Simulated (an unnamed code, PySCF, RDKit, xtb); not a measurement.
**Isomers of C4H2Cl2Hf, a sample narrowed down**

Which of a sample of isomers of C4H2Cl2Hf is the most stable in the gas at 298.15 K, and what are its properties? The sample is small against all isomers, and the most stable one of this formula need not be in it. One structure proposed beforehand is put among the starts (marked given), to see whether the search confirms or beats it.

Plan: many cheap relaxations first (GFN2-xTB), then density-functional screening, relaxation at PBE0-D4/def2-SVP, vibrations (at GFN2-xTB) and a final energy. The numbers are computed, not measured.

1 further run of the same task is left out (it didn't finish).

## Step 1: Drawing up candidates

Isomers were drawn by moving bonds and hydrogen atoms under normal valences; this is a sample, not all of them. O–O, O–halogen and N–halogen bonds and N–N–N chains are not drawn. That gives 1 candidate.

```csv
label,SMILES,spin
c176,C#[C][Hf]([Cl])([Cl])[C]#C,singlet
```

Candidates are built by distance geometry, with a force field where one applies, in up to four conformers (letters a to d). 6 more come from a given structure, shaken or with two atoms exchanged.

## Step 2: Cheap relaxation of all starts

All 8 starts are relaxed the same way. One of them, c010 (given structure shaken), in full:

File start.xyz:

```xyz
9
c010
C      1.435126    -3.247502     0.628457
C      0.501054    -1.970498    -0.121745
C     -0.471775     1.529734     0.643861
C     -1.446114     2.376046     1.617408
Cl    -2.028472    -0.569931    -2.454033
Cl     1.633962     0.825466    -2.358075
Hf    -0.306616     0.017871    -0.952492
H      1.742797    -4.005280     0.121404
H     -1.255108     2.941392     2.739497
```

The run is started by

```bash
xtb start.xyz --gfn 2 --opt
```

What it wrote, cut to the lines that bear on the results:

```text
* xtb version 6.7.1
[...]
          :  # basis functions                  48          :
[...]
          :  # electrons                        36          :
[...]
          :  Hamiltonian                  GFN2-xTB          :
[...]
          :  net charge                          0          :
          :  unpaired electrons                  0          :
[...]
   *** convergence criteria satisfied after 82 iterations ***
[...]
   *** GEOMETRY OPTIMIZATION CONVERGED AFTER 33 ITERATIONS ***
[...]
   *** convergence criteria satisfied after 3 iterations ***
[...]
         ::                     SUMMARY                     ::
         :::::::::::::::::::::::::::::::::::::::::::::::::::::
         :: total energy             -20.135669186256 Eh    ::
         :: gradient norm              0.000547960586 Eh/a0 ::
         :: HOMO-LUMO gap              3.361880416201 eV    ::
         ::.................................................::
         :: SCC energy               -20.407592976771 Eh    ::
         :: -> isotropic ES           -0.023512245168 Eh    ::
         :: -> anisotropic ES         -0.008178097138 Eh    ::
         :: -> anisotropic XC          0.010963264346 Eh    ::
         :: -> dispersion             -0.006627023705 Eh    ::
         :: repulsion energy           0.271923790515 Eh    ::
         :: add. restraining           0.000000000000 Eh    ::
         :: total charge               0.000000000000 e     ::
         :::::::::::::::::::::::::::::::::::::::::::::::::::::
[...]
        18        2.0000           -0.4214827             -11.4691 (HOMO)
        19                         -0.2979359              -8.1072 (LUMO)
[...]
     #   Z          covCN         q      C6AA      α(0)
     1   6          1.917    -0.060    32.732     9.239
     2   6          1.779    -0.171    36.175     9.722
     3   6          1.779    -0.172    36.177     9.723
     4   6          1.917    -0.060    32.728     9.239
     5  17          0.730    -0.412   112.313    16.210
     6  17          0.730    -0.412   112.318    16.210
     7  72          3.074     1.110   132.139    24.746
     8   1          0.927     0.089     1.890     2.150
     9   1          0.927     0.089     1.890     2.150
[...]
     #   Z sym  total        # sym  WBO       # sym  WBO       # sym  WBO
 ---------------------------------------------------------------------------
     1   6      3.971 --     2      2.917     8      0.955
     2   6      3.939 --     1      2.917     7      0.775
     3   6      3.939 --     4      2.917     7      0.775
     4   6      3.971 --     3      2.917     9      0.955
     5  17      1.027 --     7      0.788
     6  17      1.027 --     7      0.788
     7  72      3.302 --     5      0.788     6      0.788     2      0.775
                             3      0.775
     8   1      0.985 --     1      0.955
     9   1      0.985 --     4      0.955
 ---------------------------------------------------------------------------
[...]
molecular dipole:
                 x           y           z       tot (Debye)
 q only:        0.191      -0.415       1.819
   full:        0.153      -0.334       1.471       3.853
molecular quadrupole (traceless):
[...]
          | TOTAL ENERGY              -20.135669186256 Eh   |
          | GRADIENT NORM               0.000547960586 Eh/α |
          | HOMO-LUMO GAP               3.361880416201 eV   |
           -------------------------------------------------
[...]
```

## Step 3: Distinct minima at GFN2-xTB

6 of the 8 relaxations converged; the search merged 3 into others by its test of bonds and energy. 3 distinct structures remain:

```csv
label,start,SMILES after,spin,energy (kcal/mol),note
c010,altered,C#[C][Hf]([Cl])([Cl])[C]#C,singlet,0.0,
c342,altered,C#[C][Hf]([Cl])([Cl])[C]#C,triplet,75.1,
c043,altered,[CH][C][Hf]1([Cl])[C][C]1.[ClH] ‡,singlet,107.3,fell apart
```

‡ marks the bonded skeleton alone, with all bonds drawn single: no Lewis structure was assigned that passes a check against the bond lengths.

GFN2-xTB has no spin polarisation, so it can't rank spin states and is rough for open shells.

## Step 4: Second filter: single points

A choice of the minima (the low ones first, few conformers of a pattern, up to a cap) and the lowest that fell apart get a single point at r2SCAN-D4/def2-SVP on the tight-binding geometry. The first, c010:

File input.yaml:

```yaml
crystal:
  periodic: [false, false, false]
  atoms:
    - {symbol: C, position_ang: [1.201078, -3.045308, 0.192751]}
    - {symbol: C, position_ang: [0.743368, -1.995137, -0.192373]}
    - {symbol: C, position_ang: [-0.724538, 1.393137, 0.734167]}
    - {symbol: C, position_ang: [-1.052612, 2.166221, 1.603444]}
    - {symbol: Cl, position_ang: [-1.943915, -0.462702, -2.239145]}
    - {symbol: Cl, position_ang: [1.428818, 1.009324, -2.260083]}
    - {symbol: Hf, position_ang: [-0.109950, -0.045705, -0.852448]}
    - {symbol: H, position_ang: [1.602683, -3.967221, 0.517069]}
    - {symbol: H, position_ang: [-1.340079, 2.844689, 2.360900]}
basis:
  gaussian: {orbitals: def2-SVP}
total_charge: 0
hamiltonian: {xc: r2scan, dispersion: d4}
scf: {lower_state_search: off}
output: {orbitals: {seedname: orbitals}}
```

The run is started by

```bash
dft run input.yaml --threads 2 --pin off --max-ram 6090MiB --events-out events.jsonl --progress --plain --runs-dir runs
```

What it wrote, cut to the lines that bear on the results:

```text
Warning: RAYON_NUM_THREADS=2 ignored (pool sized by the plan → 2); use --threads N
Functional definition: r2SCAN
  name "r2SCAN"
[...]
1452 factors; their error is unknown
[...]
mean field -30519.04917018 eV, -1121.5543704497 hartree, gradient 1.4e-6 eV, S^2 0.000000; 0 other end points of the search recorded, 0 dependent functions left out
reference -30519.04919473 eV, -1121.5543713518 hartree; 36, 36 occupied and 98, 98 virtual orbitals, 1452 factors
Total energy: -30519.11649593 eV, -1121.5568446251 hartree
Checks for a lower state left out: stability, starts, cluster_reference, orbital_swaps, neighbouring_geometries, increment
```

It took 4.2 s on 2 threads of Arm Neoverse V2, shared host; peak memory 0.18 GiB.

Relative energies in kcal/mol, each column from its lowest structure that stays in one piece:

```csv
label,SMILES,spin,GFN2-xTB,r2SCAN-D4/def2-SVP
c010,C#[C][Hf]([Cl])([Cl])[C]#C,singlet,0.0,0.0
c342,C#[C][Hf]([Cl])([Cl])[C]#C,triplet,75.1,87.7
c043,[CH][C][Hf]1([Cl])[C][C]1.[ClH] ‡,singlet,107.3,104.6
```

‡ marks the bonded skeleton alone, with all bonds drawn single: no Lewis structure was assigned that passes a check against the bond lengths.

## Step 5: Refinement at PBE0-D4/def2-SVP

2 candidates are relaxed at PBE0-D4/def2-SVP (chosen among the lowest in one piece, with other spins of them). The first, c010:

File input.yaml:

```yaml
crystal:
  periodic: [false, false, false]
  atoms:
    - symbol: C
      position_ang: [1.201078, -3.045308, 0.192751]
    - symbol: C
      position_ang: [0.743368, -1.995137, -0.192373]
    - symbol: C
      position_ang: [-0.724538, 1.393137, 0.734167]
    - symbol: C
      position_ang: [-1.052612, 2.166221, 1.603444]
    - symbol: Cl
      position_ang: [-1.943915, -0.462702, -2.239145]
    - symbol: Cl
      position_ang: [1.428818, 1.009324, -2.260083]
    - symbol: Hf
      position_ang: [-0.109950, -0.045705, -0.852448]
    - symbol: H
      position_ang: [1.602683, -3.967221, 0.517069]
    - symbol: H
      position_ang: [-1.340079, 2.844689, 2.360900]
basis:
  gaussian:
    orbitals: def2-SVP
magnetization:
  spin_polarized: false
hamiltonian:
  xc: pbe0
  dispersion: d4
scf:
  lower_state_search: off
relax:
  f_tol: 0.006
```

The run is started by

```bash
dft run input.yaml --threads 2 --pin off --max-ram 6090MiB --events-out events.jsonl --progress --plain --runs-dir runs
```

What it wrote, cut to the lines that bear on the results:

```text
Warning: RAYON_NUM_THREADS=2 ignored (pool sized by the plan → 2); use --threads N
[...]
Functional definition: PBE0
  name "PBE0"
[...]
1453 factors; integrals over basis functions are off by at most 2.0e-4 eV
[...]
mean field -30508.62766697 eV, -1121.1713872704 hartree, gradient 1.3e-6 eV, S^2 0.000000; 0 other end points of the search recorded, 0 dependent functions left out
[...]
reference -30508.62772219 eV, -1121.1713892997 hartree; 36, 36 occupied and 98, 98 virtual orbitals, 1453 factors
relax step   1: F+E_penalty+E_count = -30508.85134112 eV  Δ(F+E_penalty+E_count) = +0.000e0 eV  max|allowed force component| = 2.481e0 eV/Å  Δτ_max = 0.0000 Å  (18 SCF iters, accepted)
[...]
relax step   7: F+E_penalty+E_count = -30509.02602486 eV  Δ(F+E_penalty+E_count) = -2.506e-5 eV  max|allowed force component| = 6.396e-3 eV/Å  Δτ_max = 0.0069 Å  (15 SCF iters, accepted)
[...]
Atom 0 at     1.126731    -2.871868     0.273529 Å, force    -0.000294     0.000667     0.000639 eV/Å
Atom 1 at     0.672432    -1.834225    -0.197897 Å, force     0.000390    -0.000820    -0.000141 eV/Å
Atom 2 at    -0.666179     1.260400     0.641326 Å, force    -0.000229     0.000440     0.000302 eV/Å
Atom 3 at    -0.971204     1.977248     1.589178 Å, force     0.000294    -0.000663     0.000171 eV/Å
Atom 4 at    -2.046379    -0.501671    -2.255782 Å, force    -0.000025     0.000074    -0.000126 eV/Å
Atom 5 at     1.529576     1.051636    -2.280872 Å, force    -0.000056     0.000058    -0.000111 eV/Å
Atom 6 at    -0.127246    -0.006791    -1.019235 Å, force    -0.000031     0.000128    -0.000131 eV/Å
Atom 7 at     1.525246    -3.782051     0.690453 Å, force     0.000074    -0.000201    -0.000353 eV/Å
Atom 8 at    -1.238124     2.604621     2.423583 Å, force    -0.000123     0.000317    -0.000250 eV/Å
Dipole moment:     0.046428    -0.099773     0.441875 e Å
Checks for a lower state left out: stability, starts, cluster_reference, orbital_swaps, neighbouring_geometries, increment
```

It took 35 s on 2 threads of Arm Neoverse V2, shared host; peak memory 0.34 GiB.

Energy change by step (eV): 0.0000, -0.1384, -0.1736, -0.1741, -0.1745, -0.1747, -0.1747, -0.1747.

After the run. Bond lengths: C1–C2 1.227 Å, C3–C4 1.227 Å, C2–Hf7 2.157 Å, C3–Hf7 2.157 Å, Cl5–Hf7 2.336 Å, Cl6–Hf7 2.336 Å, C1–H8 1.078 Å, C4–H9 1.078 Å. Angles: C1–C2–Hf7 179.8°, C4–C3–Hf7 179.7°, C2–Hf7–C3 107.3°, C2–Hf7–Cl5 109.1°, C2–Hf7–Cl6 109.1°, C3–Hf7–Cl5 109.1°, C3–Hf7–Cl6 109.1°, Cl5–Hf7–Cl6 113.1°, C2–C1–H8 179.8°, C3–C4–H9 179.8°.

## Step 6: Ranking at PBE0-D4/def2-SVP

```csv
label,spin,r2SCAN-D4/def2-SVP (kcal/mol),"PBE0-D4/def2-SVP, relaxed (kcal/mol)",time,note
c010,singlet,0.0,0.0,35 s,
c342,triplet,87.7,62.5,3.8 min,rearranged to [CH][C]1[C]([CH])[Hf]1([Cl])[Cl] ‡
```

‡ marks the bonded skeleton alone, with all bonds drawn single: no Lewis structure was assigned that passes a check against the bond lengths.

c010: Bond lengths: C1–C2 1.227 Å, C3–C4 1.227 Å, C2–Hf7 2.157 Å, C3–Hf7 2.157 Å, Cl5–Hf7 2.336 Å, Cl6–Hf7 2.336 Å, C1–H8 1.078 Å, C4–H9 1.078 Å. Angles: C1–C2–Hf7 179.8°, C4–C3–Hf7 179.7°, C2–Hf7–C3 107.3°, C2–Hf7–Cl5 109.1°, C2–Hf7–Cl6 109.1°, C3–Hf7–Cl5 109.1°, C3–Hf7–Cl6 109.1°, Cl5–Hf7–Cl6 113.1°, C2–C1–H8 179.8°, C3–C4–H9 179.8°.

c342: Bond lengths: C1–C2 1.262 Å, C3–C4 1.262 Å, C2–Hf7 2.177 Å, C3–Hf7 2.177 Å, Cl5–Hf7 2.354 Å, Cl6–Hf7 2.354 Å, C1–H8 1.077 Å, C4–H9 1.077 Å. Angles: C1–C2–Hf7 165.8°, C4–C3–Hf7 165.8°, C2–Hf7–C3 45.0°, C2–Hf7–Cl5 116.1°, C2–Hf7–Cl6 116.1°, C3–Hf7–Cl5 116.1°, C3–Hf7–Cl6 116.1°, Cl5–Hf7–Cl6 123.1°, C2–C1–H8 176.9°, C3–C4–H9 176.9°. A long bond or contact: C2–C3 1.667 Å.

## Step 7: Are they minima? Harmonic frequencies

The lowest few go on as finalists. In this search the thermal terms come from GFN2-xTB at its own nearest minimum. The first, c010:

File start.xyz:

```xyz
9
c010
C      1.126731    -2.871868     0.273529
C      0.672432    -1.834225    -0.197897
C     -0.666179     1.260400     0.641326
C     -0.971204     1.977248     1.589178
Cl    -2.046379    -0.501671    -2.255782
Cl     1.529576     1.051636    -2.280872
Hf    -0.127246    -0.006791    -1.019235
H      1.525246    -3.782051     0.690453
H     -1.238124     2.604621     2.423583
```

The run is started by

```bash
xtb start.xyz --gfn 2 --ohess tight
```

What it wrote, cut to the lines that bear on the results:

```text
* xtb version 6.7.1
[...]
          :  # basis functions                  48          :
[...]
          :  # electrons                        36          :
[...]
          :  Hamiltonian                  GFN2-xTB          :
[...]
          :  net charge                          0          :
          :  unpaired electrons                  0          :
[...]
   *** convergence criteria satisfied after 36 iterations ***
[...]
   *** GEOMETRY OPTIMIZATION CONVERGED AFTER 21 ITERATIONS ***
[...]
   *** convergence criteria satisfied after 3 iterations ***
[...]
         ::                     SUMMARY                     ::
         :::::::::::::::::::::::::::::::::::::::::::::::::::::
         :: total energy             -20.135666570187 Eh    ::
         :: gradient norm              0.000123432767 Eh/a0 ::
         :: HOMO-LUMO gap              3.362012616733 eV    ::
         ::.................................................::
         :: SCC energy               -20.407671118312 Eh    ::
         :: -> isotropic ES           -0.023520562458 Eh    ::
         :: -> anisotropic ES         -0.008140128151 Eh    ::
         :: -> anisotropic XC          0.010965658935 Eh    ::
         :: -> dispersion             -0.006624565812 Eh    ::
         :: repulsion energy           0.272004548125 Eh    ::
         :: add. restraining           0.000000000000 Eh    ::
         :: total charge               0.000000000000 e     ::
         :::::::::::::::::::::::::::::::::::::::::::::::::::::
[...]
        18        2.0000           -0.4214832             -11.4691 (HOMO)
        19                         -0.2979317              -8.1071 (LUMO)
[...]
molecular dipole:
                 x           y           z       tot (Debye)
 q only:        0.191      -0.411       1.819
   full:        0.154      -0.333       1.473       3.858
molecular quadrupole (traceless):
[...]
          | TOTAL ENERGY              -20.135666570173 Eh   |
          | TOTAL ENTHALPY            -20.086917970067 Eh   |
          | TOTAL FREE ENERGY         -20.138198431315 Eh   |
          | GRADIENT NORM               0.000123305947 Eh/α |
[...]
```

## Step 8: Zero-point energy and free-energy terms

As xtb prints them, at 298.15 K, with its own treatment of low modes:

```csv
label,SMILES,spin,lowest mode (cm⁻¹),zero-point (kcal/mol),G − E (kcal/mol)
c010,C#[C][Hf]([Cl])([Cl])[C]#C,singlet,41,22.9,-1.6
c342,[CH][C]1[C]([CH])[Hf]1([Cl])[Cl] ‡,triplet,40,23.8,-0.1
```

‡ marks the bonded skeleton alone, with all bonds drawn single: no Lewis structure was assigned that passes a check against the bond lengths.

## Step 9: Last filter: a higher level

Each finalist gets a single point at CCSD(T)/def2-SVP.

c010, CCSD(T)/def2-SVP:

File input.yaml:

```yaml
crystal:
  periodic: [false, false, false]
  atoms:
    - {symbol: C, position_ang: [1.126731, -2.871868, 0.273529]}
    - {symbol: C, position_ang: [0.672432, -1.834225, -0.197897]}
    - {symbol: C, position_ang: [-0.666179, 1.260400, 0.641326]}
    - {symbol: C, position_ang: [-0.971204, 1.977248, 1.589178]}
    - {symbol: Cl, position_ang: [-2.046379, -0.501671, -2.255782]}
    - {symbol: Cl, position_ang: [1.529576, 1.051636, -2.280872]}
    - {symbol: Hf, position_ang: [-0.127246, -0.006791, -1.019235]}
    - {symbol: H, position_ang: [1.525246, -3.782051, 0.690453]}
    - {symbol: H, position_ang: [-1.238124, 2.604621, 2.423583]}
basis:
  gaussian:
    orbitals: def2-SVP
correlation:
  method: ccsd_t
  frozen_orbitals: {Cl: 5, Hf: 0, C: 1, H: 0}
```

The run is started by

```bash
dft run input.yaml --threads 2 --pin off --max-ram 6090MiB --events-out events.jsonl --progress --plain --runs-dir runs
```

What it wrote, cut to the lines that bear on the results:

```text
Warning: RAYON_NUM_THREADS=2 ignored (pool sized by the plan → 2); use --threads N
Functional definition: HF
  name "HF"
[...]
1326 factors; integrals over basis functions are off by at most 1.2e-3 eV
[...]
mean field -30443.43321792 eV, -1118.7755354584 hartree, gradient 2.4e-6 eV, S^2 0.000000; 0 other end points of the search recorded, 0 dependent functions left out
14 core orbitals not correlated: weight in the atoms' cores, before any rotation towards them, 1.000 or more for the frozen orbitals, at most 0.000 for the correlated occupied ones
reference -30443.43321792 eV, -1118.7755354584 hartree; 22, 22 occupied and 98, 98 virtual orbitals, 1326 factors
second order -26.47404449 eV of doubles, -0.00000000 eV of singles
cycle   1  -26.42758088 eV  change    4.6e-2 eV  update   1.6e-1
[...]
cycle  10  -27.44920098 eV  change    2.4e-5 eV  update   1.6e-5
perturbative correction -1.16847865 eV, -0.0429407985 hartree
Total energy: -30472.05089755 eV, -1119.8272157870 hartree
```

Run time: 51 s. Hardware: 2 threads of Arm Neoverse V2, shared host; peak memory 0.98 GiB.

## Step 10: c010 at MP2/def2-TZVPP

File input.yaml:

```yaml
crystal:
  periodic: [false, false, false]
  atoms:
    - symbol: C
      position_ang: [1.126731, -2.871868, 0.273529]
    - symbol: C
      position_ang: [0.672432, -1.834225, -0.197897]
    - symbol: C
      position_ang: [-0.666179, 1.260400, 0.641326]
    - symbol: C
      position_ang: [-0.971204, 1.977248, 1.589178]
    - symbol: Cl
      position_ang: [-2.046379, -0.501671, -2.255782]
    - symbol: Cl
      position_ang: [1.529576, 1.051636, -2.280872]
    - symbol: Hf
      position_ang: [-0.127246, -0.006791, -1.019235]
    - symbol: H
      position_ang: [1.525246, -3.782051, 0.690453]
    - symbol: H
      position_ang: [-1.238124, 2.604621, 2.423583]
basis:
  gaussian:
    orbitals: def2-TZVPP
total_charge: 0
correlation:
  method: mp2
  frozen_orbitals: {Cl: 5, Hf: 0, C: 1, H: 0}
```

The run is started by

```bash
dft run input.yaml --threads 2 --pin off --max-ram 6090MiB --events-out events.jsonl --progress --plain --runs-dir runs
```

What it wrote:

```text
Warning: RAYON_NUM_THREADS=2 ignored (pool sized by the plan → 2); use --threads N
[... 2 set-up lines as earlier in the session ...]
  exchange = exact_x
  correlation = 0
1797 factors; integrals over basis functions are off by at most 7.6e-4 eV
mean field evaluation 1: about -30451.5287 eV, gradient 4.4e1 eV
mean field evaluation 2: about -30451.9227 eV, gradient 4.4e1 eV
mean field evaluation 4: about -30457.1351 eV, gradient 5.8e0 eV
mean field evaluation 8: about -30457.2553 eV, gradient 7.0e-1 eV
mean field -30457.25681400 eV, -1119.2835432442 hartree, gradient 2.3e-6 eV, S^2 0.000000; 0 other end points of the search recorded, 0 dependent functions left out
14 core orbitals not correlated: weight in the atoms' cores, before any rotation towards them, 1.000 or more for the frozen orbitals, at most 0.000 for the correlated occupied ones
reference -30457.25681400 eV, -1119.2835432442 hartree; 22, 22 occupied and 256, 256 virtual orbitals, 1797 factors
second order -34.91851693 eV of doubles, -0.00000000 eV of singles
Total energy: -30492.17533093 eV, -1120.5667750729 hartree
```

Wall time 17 s (2 threads of Arm Neoverse V2, shared host); peak memory 0.84 GiB.

(Continued in part 2 of 2.)
